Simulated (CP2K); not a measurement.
# C2H7AlO (AlMe2(OH)): a first try and a second

Aim: energy and forces of C2H7AlO (AlMe2(OH)) at GFN2-xTB.

The calculation is run with CP2K 2026.2.

2 further runs of the same task are left out: 2 set aside as unsound or not needed.

## (1) The structure to begin with

C2H7AlO has 11 atoms, charge 0, and is taken as a singlet. SMILES: `[CH3][Al]([CH3])[OH]`. Geometry: a GFN2-xTB relaxation, a rough one for these elements and not checked as a minimum.

Bond lengths: Al1–C2 1.999 Å, Al1–C6 1.999 Å, Al1–O10 1.647 Å, C2–H3 1.091 Å, C2–H4 1.093 Å, C2–H5 1.093 Å, C6–H7 1.094 Å, C6–H8 1.094 Å, C6–H9 1.092 Å, O10–H11 0.946 Å. Some angles: C2–Al1–C6 124.2°, C2–Al1–O10 118.0°, C6–Al1–O10 117.8°, Al1–C2–H3 113.0°, Al1–C2–H4 111.5°, Al1–C2–H5 111.3°, Al1–C6–H7 111.6°, Al1–C6–H8 111.1°, Al1–C6–H9 113.1°, Al1–O10–H11 179.7°.

## (2) First attempt

job.inp

```
&GLOBAL
  PROJECT job
  RUN_TYPE ENERGY_FORCE
  PRINT_LEVEL MEDIUM
&END GLOBAL
&FORCE_EVAL
  METHOD QS
  &DFT
    CHARGE 0
    MULTIPLICITY 1
    &QS
      METHOD XTB
      EPS_DEFAULT 1.0E-10
      &XTB
        GFN_TYPE TBLITE
        &TBLITE
          METHOD GFN2
        &END TBLITE
        CHECK_ATOMIC_CHARGES F
      &END XTB
    &END QS
    &POISSON
      PERIODIC NONE
      POISSON_SOLVER ANALYTIC
    &END POISSON
    &SCF
      SCF_GUESS ATOMIC
      EPS_SCF 1.0E-06
      MAX_SCF 150
      ADDED_MOS 4
      &DIAGONALIZATION
        ALGORITHM STANDARD
      &END DIAGONALIZATION
      &MIXING
        METHOD DIRECT_P_MIXING
        ALPHA 0.4
      &END MIXING
      &SMEAR ON
        METHOD FERMI_DIRAC
        ELECTRONIC_TEMPERATURE [K] 300
      &END SMEAR
    &END SCF
    &PRINT
      &MOMENTS
        PERIODIC F
        REFERENCE COM
        MAX_MOMENT 1
      &END MOMENTS
      &MO ON
        ENERGIES T
        OCCUPATION_NUMBERS T
        NDIGITS 6
        &EACH
          QS_SCF 0
        &END EACH
        ADD_LAST NUMERIC
      &END MO
      &HIRSHFELD OFF
      &END HIRSHFELD
    &END PRINT
  &END DFT
  &SUBSYS
    &CELL
      ABC [Ang] 14.4 14.6 11.9
      PERIODIC NONE
    &END CELL
    &COORD
      Al    -0.186670    -0.324060     0.121880
      C      1.785390    -0.442660    -0.183380
      H      2.246580     0.528400    -0.368860
      H      2.021220    -1.078020    -1.041490
      H      2.294560    -0.888580     0.674940
      C     -1.266100     1.337490    -0.144210
      H     -1.668600     1.712210     0.801210
      H     -2.128830     1.148380    -0.789470
      H     -0.694280     2.151300    -0.594320
      O     -0.975270    -1.681790     0.620720
      H     -1.427990    -2.462660     0.902990
    &END COORD
    &TOPOLOGY
      &CENTER_COORDINATES
      &END CENTER_COORDINATES
    &END TOPOLOGY
  &END SUBSYS
  &PRINT
    &FORCES ON
    &END FORCES
  &END PRINT
&END FORCE_EVAL
```

The run is started by

```
OMP_NUM_THREADS=1 cp2k.psmp job.inp > job.out
```

Output:

```text
*******************************************************************************
 *   ___                                                                       *
 *  /   \                                                                      *
 * [ABORT]                                                                     *
 *  \___/                            Unknown unit: Ang                         *
 *    |                                                                        *
 *  O/|                                                                        *
 * /| |                                                                        *
 * / \                                                   common/cp_units.F:384 *
 *******************************************************************************

 ===== Routine Calling Stack =====

            6 val_create_parsing
            5 section_vals_parse
            4 section_vals_parse
            3 section_vals_parse
            2 section_vals_parse
            1 read_input
```

Wall time 0.89 s (1 thread of Intel Xeon 6975P-C (Granite Rapids), shared host); peak memory 0.16 GiB.

## (3) Diagnosis

The input was rejected.

The log says `\___/                            Unknown unit: Ang`. The fault: the input holds a word that the program doesn't know.

## (4) Try two

job.inp

```
&global
  project job
  run_type ENERGY_FORCE
  print_level MEDIUM
&end global
&force_eval
  method QUICKSTEP
  &dft
    charge 0
    multiplicity 1
    &qs
      method XTB
      eps_default 1.0E-10
      &xtb
        gfn_type TBLITE
        &tblite
          method GFN2
        &end tblite
        check_atomic_charges F
      &end xtb
    &end qs
    &poisson
      periodic NONE
      poisson_solver ANALYTIC
    &end poisson
    &scf
      scf_guess ATOMIC
      eps_scf 1.0E-06
      max_scf 150
      added_mos 4
      &diagonalization
        algorithm STANDARD
      &end diagonalization
      &mixing
        method DIRECT_P_MIXING
        alpha 0.4
      &end mixing
      &smear ON
        method FERMI_DIRAC
        electronic_temperature [K] 300
      &end smear
    &end scf
    &print
      &moments
        periodic F
        reference COM
        max_moment 1
      &end moments
      &mo ON
        energies T
        occupation_numbers T
        ndigits 6
        &each
          qs_scf 0
        &end each
        add_last NUMERIC
      &end mo
      &hirshfeld OFF
      &end hirshfeld
    &end print
  &end dft
  &subsys
    &cell
      abc [angstrom] 14.4 14.6 11.9
      periodic NONE
    &end cell
    &coord
      Al    -0.186670    -0.324060     0.121880
      C      1.785390    -0.442660    -0.183380
      H      2.246580     0.528400    -0.368860
      H      2.021220    -1.078020    -1.041490
      H      2.294560    -0.888580     0.674940
      C     -1.266100     1.337490    -0.144210
      H     -1.668600     1.712210     0.801210
      H     -2.128830     1.148380    -0.789470
      H     -0.694280     2.151300    -0.594320
      O     -0.975270    -1.681790     0.620720
      H     -1.427990    -2.462660     0.902990
    &end coord
    &topology
      &center_coordinates
      &end center_coordinates
    &end topology
  &end subsys
  &print
    &forces ON
    &end forces
  &end print
&end force_eval
```

The run is started by

```
OMP_NUM_THREADS=1 cp2k.psmp -i job.inp > job.out 2>&1
```

Output:

```text
CP2K| version string:                                       CP2K version 2026.2
[...]
 GLOBAL| Method name                                                        CP2K
[...]
 GLOBAL| Run type                                                   ENERGY_FORCE
[...]
                             - Atoms:                                         11
[...]
                             - Spherical basis functions:                     28
[...]
 Number of electrons:                                                         24
[...]
  *** SCF run converged in    16 steps ***
[...]
  Fermi energy:                                                -0.23502950980539
[...]
 TB_DIPOLE| Moment [Debye]         -0.23205423      -0.40764767       0.14436476
 TB_DIPOLE| Derivative [a.u.]       0.00000000       0.00000000       0.00000000
[...]
 ENERGY| Total FORCE_EVAL ( QS ) energy [hartree]            -13.024668254885542
 FORCES| Atomic forces [hartree/bohr]
 FORCES|   Atom     x               y               z               |f|
 FORCES|      1 -7.46256846E-05  8.64678884E-06  1.52210514E-05   7.66514198E-05
 FORCES|      2 -4.78104775E-05 -4.91304211E-06 -1.95855058E-04   2.01666019E-04
 FORCES|      3  1.63776782E-05 -9.14476638E-06 -2.45036101E-05   3.08590668E-05
 FORCES|      4 -4.41433321E-05  3.23467384E-05  7.25902846E-05   9.09081662E-05
 FORCES|      5  6.28650366E-05  1.28787855E-06  1.44876628E-04   1.57933241E-04
 FORCES|      6  1.64514570E-05  3.39759042E-04 -1.54702053E-04   3.73683800E-04
 FORCES|      7  1.03853046E-04 -1.09876833E-04 -2.60333676E-04   3.01051484E-04
 FORCES|      8  2.13296308E-04  1.11250457E-04  1.47831565E-04   2.82358196E-04
 FORCES|      9 -2.83765448E-04 -3.55097789E-04  2.73350680E-04   5.30412918E-04
 FORCES|     10  1.50265487E-04  1.86370690E-04 -1.52763042E-04   2.83989961E-04
 FORCES|     11 -1.12764071E-04 -2.00629164E-04  1.34287229E-04   2.66459861E-04
 FORCES| Sum     2.42454711E-17 -2.17111485E-17 -2.77284706E-17
 FORCES| Total atomic force                                       4.27561097E-17
[...]
```

Run time: 0.95 s. Hardware: 1 thread of Intel Xeon 6975P-C (Granite Rapids), shared host; peak memory 0.19 GiB.

## (5) What came out

At GFN2-xTB:

| quantity | value |
| --- | --- |
| total energy | -13.02467 Eh |
| dipole moment (from atomic charges alone) | 0.49 D |
| HOMO energy | -9.73 eV |
| LUMO energy | -5.50 eV |
| HOMO–LUMO gap | 4.23 eV |
| largest force on an atom | 0.027 eV/Å |

The dipole comes from point charges on the atoms alone, without atomic dipoles, so it is partial.
